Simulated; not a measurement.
# SnTe2 (3R (MoS2) bulk type): independent-particle optics, part 2 of 2

Aim: the dielectric function of SnTe2 (3R (MoS2) bulk type) in the independent-particle picture, and how it depends on the functional. Plan: optics with PBE on 6×6×6; optics with r2SCAN on 6×6×6.

Plane waves, PAW; no local fields, no excitons; no spin-orbit coupling unless a run is so named.

**3. Optics, r2SCAN**

input.yaml reads:

```yaml
crystal:
  lattice:
    - [2.0775601589, 1.199479917, 6.199235473]
    - [-2.0775601589, 1.199479917, 6.199235473]
    - [0.0, -2.398959834, 6.199235473]
  atoms:
    - { symbol: Sn, position: [-0.0010738717, -0.0010738717, -0.0010738717] }
    - { symbol: Te, position: [0.4360168982, 0.4360168982, 0.4360168982] }
    - { symbol: Te, position: [0.2317236401, 0.2317236401, 0.2317236401] }
kpoints:
  mp_grid: { grid: [6, 6, 6] }
hamiltonian:
  xc: r2scan
scf:
  occupations: { method: fermi_dirac, width: 0.02 }
output:
  optics:
    e_range: [0, 12]
    de: 0.05
    sigma: 0.1
    bands: { spectra_wanted_up_to: 12 }
```

Run with:

```
$ dft run input.yaml --threads 4 --pin off --max-ram 3686MiB --backend cpu --events-out ev --progress --plain --runs-dir out
```

What it wrote:

```text
Warning: RAYON_NUM_THREADS=4 ignored (pool sized by the plan → 4); use --threads N
basis.fft_grid_basis auto: the FFT boxes are laid along the combinations [[1, 0, -1], [0, 1, -1], [0, 0, 1]] of the cell's own vectors, 4.155, 4.155 and 6.647 Å long. The dense box has 32×32×50 points. Along the cell's own vectors, as sized, it would have 50×50×50, 2.44 times as many. Of the 6 symmetry operations that the crystal satisfies within crystal.symmetry.tolerance (time reversal apart; of a slab, those that keep its plane) the dense box along the cell's own vectors carries 6, and the one as laid loses 4 of those. basis.fft_grid_basis: typed keeps the cell's own vectors: state it where this run's energies or levels are differenced outside the engine with another run's, or held beside a run that keeps those vectors.
Engine: dft, aarch64-unknown-linux-gnu
Pseudopotentials: kind: paw
Pseudopotential: Sn, paw, valence charge 14, recommended cutoff 500 eV (meta_gga), Sn.paw
Pseudopotential: Te, paw, valence charge 16, recommended cutoff 500 eV (meta_gga), Te.paw
Functional definition: r2SCAN
  parameter k0 = 0.174
  parameter k1 = 0.065
  parameter a1 = 4.9479
  exchange = r2scan_x(k0 = k0, k1 = k1, a1 = a1)
  correlation = r2scan_c
Crystal: 3 atoms, lattice volume = 92.691 Å³
Basis set: ecut = 500 eV, 2369 PW (Γ), FFT grids on a1−a3, a2−a3, a3, exchange–correlation on 128×128×200 points (64 copies of the dense FFT grid, shifted against one another)
Bands: 28, of which v1, the nominal top of the filled ones, is band 23 counted from 1 (22 counted from 0)
Symmetry: 6 space group operations
Space group: R3m (ITA 160), of the structure as read, at distance tolerance 4.5e-5 Å
k-points: 32 of 216 (time reversal used)
Non-local potential: Sn, projectors of the file, l = 0: 2, l = 1: 2, l = 2: 2, l = 3: 2
Non-local potential: Te, projectors of the file, l = 0: 2, l = 1: 2, l = 2: 2, l = 3: 2
PAW form: soft (Blöchl's): semilocal exchange-correlation on the pseudo side does not see the compensation charge
PAW frozen core: Sn, regenerated for the run's functional (the file was generated under x = pbe(κ = 0.804, μ = 0.2195149727645171), c = pbe(β = 0.06672455060314922))
PAW frozen core: Te, regenerated for the run's functional (the file was generated under x = pbe(κ = 0.804, μ = 0.2195149727645171), c = pbe(β = 0.06672455060314922))
PAW one-centre angular grid: Sn, 590 points (default); XC on 249 of its mesh's 2787 points in the sphere
PAW one-centre angular grid: Te, 590 points (default); XC on 160 Gauss nodes
Initial density: superposition of atomic densities (neutral atoms: chi_scale 0, normalization atom), corrected by the library's trained network
Initial wavefunctions: pseudopotential atomic-orbital guess
Functional: x = r2scan, c = r2scan; τ floored in thin density (d = 2e-4 eV/Å³)
SCF iter   1: F=—  HF=-20028.233768 eV  |F-HF|=—  |Δ(HF+E_count)|=         —  Δρ=4.67e-3  dr2=1.68e-2  dr2_τ=1.33e-3  ethr=1.77e-3  ⟨swp⟩=7.7  Hψ=4293  notcnv=0
preconditioner: auto → Kerker (q_TF=auto, 2.428 Å⁻¹)  [metal: Δε(μ)=0.023 eV  Ē_g=8.829 eV  σ=0.020 eV  W_gap=0.27  n_scr=22 (ndim 8)  ℏωp=15.4 eV  f_vac=0.008  D(μ)=2.76/eV (n_scr^D=22)]
SCF iter   2: F=—  HF=-20028.254299 eV  |F-HF|=—  |Δ(HF+E_count)|=   2.05e-2  Δρ=2.84e-3  dr2=7.94e-3  dr2_τ=5.28e-5  ethr=3.65e-5  ⟨swp⟩=2.4  Hψ=1582  notcnv=0  defer=16
SCF iter   3: F=—  HF=-20028.254606 eV  |F-HF|=—  |Δ(HF+E_count)|=   3.07e-4  Δρ=3.81e-4  dr2=1.13e-4  dr2_τ=1.21e-5  ethr=1.73e-5  ⟨swp⟩=2.5  Hψ=1331  notcnv=0  defer=16
SCF iter   4: F=—  HF=-20028.254586 eV  |F-HF|=—  |Δ(HF+E_count)|=   1.99e-5  Δρ=1.87e-4  dr2=3.90e-5  dr2_τ=6.27e-7  ethr=2.45e-7  ⟨swp⟩=2.8  Hψ=1778  notcnv=0  defer=16
SCF iter   5: F=—  HF=-20028.254602 eV  |F-HF|=—  |Δ(HF+E_count)|=   1.53e-5  Δρ=7.42e-5  dr2=1.14e-5  dr2_τ=6.26e-8  ethr=8.47e-8  ⟨swp⟩=2.1  Hψ=1052  notcnv=0  defer=16
SCF iter   6: F=—  HF=-20028.254600 eV  |F-HF|=—  |Δ(HF+E_count)|=   1.21e-6  Δρ=2.03e-5  dr2=1.19e-6  dr2_τ=3.96e-9  ethr=2.49e-8  ⟨swp⟩=2.0  Hψ=1078  notcnv=0  defer=16
SCF iter   7: F=—  HF=-20028.254603 eV  |F-HF|=—  |Δ(HF+E_count)|=   2.57e-6  Δρ=7.98e-6  dr2=1.29e-7  dr2_τ=7.83e-10  ethr=2.58e-9  ⟨swp⟩=2.0  Hψ=1102  notcnv=0  defer=16
SCF iter   8: F=—  HF=-20028.254603 eV  |F-HF|=—  |Δ(HF+E_count)|=   6.41e-9  Δρ=2.97e-6  dr2=1.26e-8  dr2_τ=1.64e-10  ethr=2.80e-10  ⟨swp⟩=2.0  Hψ=1297  notcnv=0  defer=16
SCF iter   9: F=—  HF=-20028.254603 eV  |F-HF|=—  |Δ(HF+E_count)|=  9.50e-10  Δρ=7.38e-7  dr2=9.19e-10  dr2_τ=1.12e-11  ethr=2.74e-11  ⟨swp⟩=2.0  Hψ=1524  notcnv=0  defer=16
SCF iter  10: F=—  HF=-20028.254603 eV  |F-HF|=—  |Δ(HF+E_count)|=  2.76e-10  Δρ=2.22e-7  dr2=9.27e-11  dr2_τ=8.52e-13  ethr=2.00e-12  ⟨swp⟩=2.2  Hψ=1220  notcnv=0  defer=16
SCF iter  11: F=—  HF=-20028.254603 eV  |F-HF|=—  |Δ(HF+E_count)|=  2.55e-11  Δρ=8.87e-8  dr2=1.04e-11  dr2_τ=2.59e-13  ethr=1.00e-12  ⟨swp⟩=1.0  Hψ=880  notcnv=0  defer=16
SCF iter  12: F=-20028.254603 eV  HF=-20028.254603 eV  |F-HF|=0.00e0  |Δ(HF+E_count)|=  3.64e-12  Δρ=3.41e-8  dr2=1.54e-12  dr2_τ=3.46e-14  ethr=1.00e-12  ⟨swp⟩=5.6  Hψ=2375  notcnv=0
SCF 1 converged in 12 iterations: F = -20028.254603 eV  dr2 = 1.54e-12
NSCF: frozen V_eff on 32 k-points
Optics k sum: 0 of 32 k-points
[...]
output.optics: what the bands over the 50 summed would add to eps1, eps2 and the energy-loss function is held between a lower and an upper bound (7 Lanczos steps). eps1, eps2 and their loss function (loss_summed_bands) are given on every row as the summed bands alone make them. Along an axis, on a row where the two bounds hold the loss function to about 1 % of the greater of itself and 0.5 % of |1/eps|, its cell (loss_completed) is given, with the completed eps1 and eps2 that it is formed of (a cell that is left empty reads nan in the table and null in the record). The two bounds hold it so along every axis on all 240 rows up to 12.000 eV. The run works to bound the rows up to 12.000 eV and no higher ones: a peak of the loss function over that energy may be left empty with no warning. To have the run work for it, set output.optics.bands.spectra_wanted_up_to to a higher energy. perfect_screening_sum, loss_f_sum_n_eff and, beside carriers, perfect_screening_limit are those of loss_summed_bands: over the bounded function the two sums would run over rows that are not all bounded, and lack what the bands left out lay past the top of the energy grid. Bounded is said of the bands left out alone, which are those that the basis at basis.ecutwfc holds: it says nothing of that cutoff, of the k-point mesh, of what the sum inside its cells errs by (eps2_relative_error), of the factors of all_electron_strengths, nor of how far the SCF is converged. The bands left out are taken at the k-points, and what their mean over the points' cells stands off that by is in neither bound: the run's estimate of it, which the test of a row counts in, is 0.03 % of |eps| at the most among the values given; where the mean stood off by over 0.5 % the points' spread read 0.1 to 3 times that
SCF converged after 12 iterations
Free energy (F): -20028.254603 eV
Harris-Foulkes:  -20028.254603 eV  (|F-HF|=0.00e0)
Internal energy: -20028.251228 eV  (E = F + TS)
E sigma→0 (E₀):  -20028.252916 eV
Entropy (-TS):   -0.003375 eV (-1.125 meV/atom)
Fermi energy:    9.481948 eV
--- Per-component energies (eV) ---
  E_band       = -630.940695
  E_kinetic    = 546.187654
  E_local      = -3321.142336  (includes V_loc(G=0)·N_el)
  E_nonlocal   = -653.584692
  E_hartree    = 2125.311253
  E_xc         = -604.577871
  E_vxc        = -327.100917  (∫ρ·V_xc dr)
  E_paw        = -13531.832982  (= ΣΔE_a)
  E_vpaw       = -1146.080693  (= ΣTr[D̂ρ^β])
  E_aug_tail   = -0.000072  (compensation charges beyond the density's cutoff)
  E_vtau       = 20.157826  (kinetic-family band-sum trace: ∫τ·v_τ [+ j·A + Jᵃ·Aᵃ] dr)
  E_ewald      = -4589.917212
  E_core_change = 1.305031  (= ΣΔE_core)
  E_smearing   = -0.003375  (= −TS)
  E_closure    = 0.000000  (closes the sum)
  Σ components = -20028.254603   (vs F -20028.254603, Δ=0.00e0)
--- Band table (eV; the first three rows and the last of 32) ---
  k-point 0: bands = ["-28.3590", "-28.3455", "-28.3455", "-28.3375", "-28.3169", "-28.3169", "-28.2950", "-28.2950", "-28.2592", "-28.2592", "-12.9565", "-12.9565", "-12.9310", "-12.9310", "-12.9273", "-3.9778", "-1.4677", "1.8065", "8.4600", "8.4600", "8.5402", "8.5402", "8.8398", "9.0852", "12.3815", "12.3815", "13.9510", "16.1318"]
  k-point 1: bands = ["-28.3588", "-28.3457", "-28.3457", "-28.3368", "-28.3168", "-28.3163", "-28.2953", "-28.2946", "-28.2592", "-28.2585", "-12.9578", "-12.9513", "-12.9356", "-12.9318", "-12.9246", "-3.7129", "-1.3795", "2.0581", "6.0898", "6.9946", "7.9448", "8.3441", "9.8421", "10.3953", "12.1419", "12.9448", "13.4207", "15.6722"]
  k-point 2: bands = ["-28.3584", "-28.3463", "-28.3461", "-28.3357", "-28.3168", "-28.3153", "-28.2960", "-28.2939", "-28.2593", "-28.2572", "-12.9610", "-12.9449", "-12.9410", "-12.9335", "-12.9185", "-3.0167", "-1.2205", "2.1546", "4.5949", "5.7620", "7.4126", "7.7344", "8.7121", "10.0705", "11.4292", "13.5302", "13.8238", "16.1360"]
  k-point 31: bands = ["-28.3603", "-28.3461", "-28.3461", "-28.3362", "-28.3162", "-28.3162", "-28.2950", "-28.2950", "-28.2591", "-28.2591", "-12.9565", "-12.9565", "-12.9310", "-12.9310", "-12.9271", "-3.2131", "-2.9595", "3.9372", "6.1344", "7.7923", "7.7923", "9.5647", "9.5647", "11.0431", "12.0123", "12.0123", "12.7416", "13.9512"]
```

Run time: 3.4 min. Hardware: 4 threads of Arm Neoverse V1, shared host; peak memory 1.2 GiB.

optics.tsv begins:

```
# eps2_relative_error = 0.0022
# drude_weight_relative_error = 0.0169
# drude_damping_ev = 0e0
# drude_plasma_energy_squared_ev2(xx yy zz xy xz yz) = 15.597158 15.597158 57.320120 0.000000 0.000000 -0.000000
# drude_plasma_energy_ev(xx yy zz) = 3.949324 3.949324 7.571005
# f_sum_n_eff(xx yy zz) = 23.531745 23.531745 23.498001 of n_electrons = 46.000000
# n_bands = 50
# n_bands_set_by = photon_energy
# valid_up_to_ev = 18.934332
```

The dielectric function from optics.tsv (yy equals xx), one row in 15 (narrow peaks fall between the rows):

```csv
E (eV),ε₂ xx,ε₂ zz,ε₁ xx,ε₁ zz
0.05,8.13,8.33,-6183.80,-22822.00
0.80,34.13,101.16,6.50,-21.13
1.55,19.32,21.61,-3.33,-50.62
2.30,10.50,8.17,3.63,-15.96
3.05,14.00,16.44,2.51,-9.24
3.80,15.12,6.53,-0.46,-10.04
4.55,10.30,4.08,-5.10,-6.74
5.30,7.46,2.51,-4.50,-4.20
6.05,4.42,3.34,-2.86,-1.56
6.80,3.49,3.41,-2.26,-2.69
7.55,3.10,2.48,-1.16,-2.18
8.30,3.48,2.23,-1.47,-2.19
9.05,2.59,1.69,-1.90,-1.78
9.80,2.06,1.42,-1.70,-1.60
10.55,1.44,1.02,-1.42,-1.24
11.30,1.27,0.97,-1.18,-0.93
```

Tallest peaks of ε₂ (mean of the periodic axes): 29.6 at 0.40 eV, 62.6 at 0.90 eV, 14.9 at 3.00 eV.

**4. The levels side by side**

```
 level   mesh  tallest peak of ε₂     time
   PBE  6×6×6     72.8 at 0.75 eV  2.5 min
r2SCAN  6×6×6     62.6 at 0.90 eV  3.4 min
```

**5. Outcome**

What follows sums up all 2 parts.

| quantity | value |
| --- | --- |
| tallest peak of ε₂, PBE | 72.8 at 0.75 eV |
| tallest peak of ε₂, r2SCAN | 62.6 at 0.90 eV |

**Reading.** The bands overlap (by 1.5 to 1.6 eV on the mesh), so no ε∞ is quoted there; free carriers add a Drude term, which without damping shows in ε₁ alone. For such bands the peaks and the Drude weight on a 6×6×6 mesh aren't converged.
